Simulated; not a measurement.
Debugging a ladder of methods at one geometry of CH5FOSi, SMILES O[SiH2]CF (unnamed code through its Python package).

The script, `methods_ch5fosi.py`:
```python
"""CH5FOSi at several levels of theory."""

from pathlib import Path
import logging
import sys

import dft as az
import numpy as np

logging.basicConfig(stream=sys.stdout, format="%(name)s: %(message)s")
log = logging.getLogger("ch5fosi")
log.setLevel(logging.INFO)

params = {
    "basis": "def2-SVP",
    "smearing": "fermi_dirac",
    "smearing_width": 0.1,
}

geometry_ang = [
    ("O", (-1.1869, 0.2873, 1.4013)),
    ("Si", (-0.4069, 0.6689, -0.012)),
    ("C", (0.5555, -0.7483, -0.6668)),
    ("F", (1.4811, -1.1981, 0.3341)),
    ("H", (-0.6898, -0.0055, 2.1056)),
    ("H", (-1.3829, 1.1299, -1.035)),
    ("H", (0.506, 1.8304, 0.2824)),
    ("H", (-0.0102, -1.5654, -0.97)),
    ("H", (1.2226, -0.4455, -1.4566)),
]
molecule = az.Crystal.molecule()
for symbol, xyz in geometry_ang:
    molecule = molecule.atom(symbol, xyz)

model = molecule.calculation()
model = model.basis(gaussian=params["basis"])
model = model.occupations(params["smearing"], width=params["smearing_width"])

log.info("functional    E (Ha)        dipole (D)   HOMO (eV)  LUMO (eV)")
for name in ["blyp", "hf", "cam_b3lyp", "r2scan"]:
    data = model.functional(name).forces().orbitals().run(runs_dir="runs").report
    lines = Path(data["orbitals_path"]).read_text().splitlines()
    field_of = lambda key: [line.split("=")[1].strip() for line in lines if line.startswith(key)]
    orbitals = [(27.211386 * float(e), s, float(n)) for e, s, n in zip(field_of("Ene="), field_of("Spin="), field_of("Occup="))]
    homo = max(e for e, _, n in orbitals if n > 0.5)
    lumo = min(e for e, _, n in orbitals if n < 0.5)
    dipole = 4.803205 * np.linalg.norm(data["charge_distribution"]["dipole_moment_e_ang"])
    log.info(f"{name:10s} {data['free_energy_ev'] / 27.211386246:14.6f} {dipole:9.3f} {homo:11.3f} {lumo:10.3f}")
```

```console
$ python methods_ch5fosi.py
ch5fosi: functional    E (Ha)        dipole (D)   HOMO (eV)  LUMO (eV)
Traceback (most recent call last):
  File "methods_ch5fosi.py", line 41, in <module>
    data = model.functional(name).forces().orbitals().run(runs_dir="runs").report
           ~~~~~~~~~~~~~~~~~~~~~~~~~~~~~~~~~~~~~~~~~~~~~~^^^^^^^^^^^^^^^^^
  ...
dft.RefusalError: invalid value for `basis.gaussian`: such a run doesn't read scf.occupations; remove what it names
```
(Library frames cut from the traceback.)

Find the fault and give the corrected script.

The fault: in this program a Gaussian-basis run takes no smearing. The correction:

`methods_ch5fosi.py`
```python
"""CH5FOSi at several levels of theory."""

from pathlib import Path
import logging
import sys

import dft as az
import numpy as np

logging.basicConfig(stream=sys.stdout, format="%(name)s: %(message)s")
log = logging.getLogger("ch5fosi")
log.setLevel(logging.INFO)

params = {
    "basis": "def2-SVP",
}

geometry_ang = [
    ("O", (-1.1869, 0.2873, 1.4013)),
    ("Si", (-0.4069, 0.6689, -0.012)),
    ("C", (0.5555, -0.7483, -0.6668)),
    ("F", (1.4811, -1.1981, 0.3341)),
    ("H", (-0.6898, -0.0055, 2.1056)),
    ("H", (-1.3829, 1.1299, -1.035)),
    ("H", (0.506, 1.8304, 0.2824)),
    ("H", (-0.0102, -1.5654, -0.97)),
    ("H", (1.2226, -0.4455, -1.4566)),
]
molecule = az.Crystal.molecule()
for symbol, xyz in geometry_ang:
    molecule = molecule.atom(symbol, xyz)

model = molecule.calculation().basis(gaussian=params["basis"])

log.info("functional    E (Ha)        dipole (D)   HOMO (eV)  LUMO (eV)")
for name in ["blyp", "hf", "cam_b3lyp", "r2scan"]:
    data = model.functional(name).forces().orbitals().run(runs_dir="runs").report
    lines = Path(data["orbitals_path"]).read_text().splitlines()
    field_of = lambda key: [line.split("=")[1].strip() for line in lines if line.startswith(key)]
    orbitals = [(27.211386 * float(e), s, float(n)) for e, s, n in zip(field_of("Ene="), field_of("Spin="), field_of("Occup="))]
    homo = max(e for e, _, n in orbitals if n > 0.5)
    lumo = min(e for e, _, n in orbitals if n < 0.5)
    dipole = 4.803205 * np.linalg.norm(data["charge_distribution"]["dipole_moment_e_ang"])
    log.info(f"{name:10s} {data['free_energy_ev'] / 27.211386246:14.6f} {dipole:9.3f} {homo:11.3f} {lumo:10.3f}")
```

After the fix:

Output of `python methods_ch5fosi.py`:
```text
ch5fosi: functional    E (Ha)        dipole (D)   HOMO (eV)  LUMO (eV)
ch5fosi: blyp          -505.364084     0.768      -6.616     -0.149
ch5fosi: hf            -503.769005     1.292     -12.406      4.253
ch5fosi: cam_b3lyp     -505.357188     0.942      -9.833      1.799
ch5fosi: r2scan        -505.290100     0.885      -7.187      0.038
```

Total energies depend on the basis set; only differences at equal settings carry meaning. The geometry is a force-field or estimated start, not a minimum of this method, and the basis set is short of its limit. A lower total doesn't mark the better method: functionals have no common bound, and MP2 and coupled cluster aren't variational. Levels such as HOMO and LUMO are orbital energies: with these approximate functionals they aren't the ionisation energy and electron affinity, and their gap isn't the fundamental gap. Hardware and time: 6.1 s on 1 thread of AMD EPYC 9R45 96-Core Processor (Zen 5), with other jobs on the host, peak memory 0.25 GiB.

(Lines on the test bed's own set-up are left out of the output.)
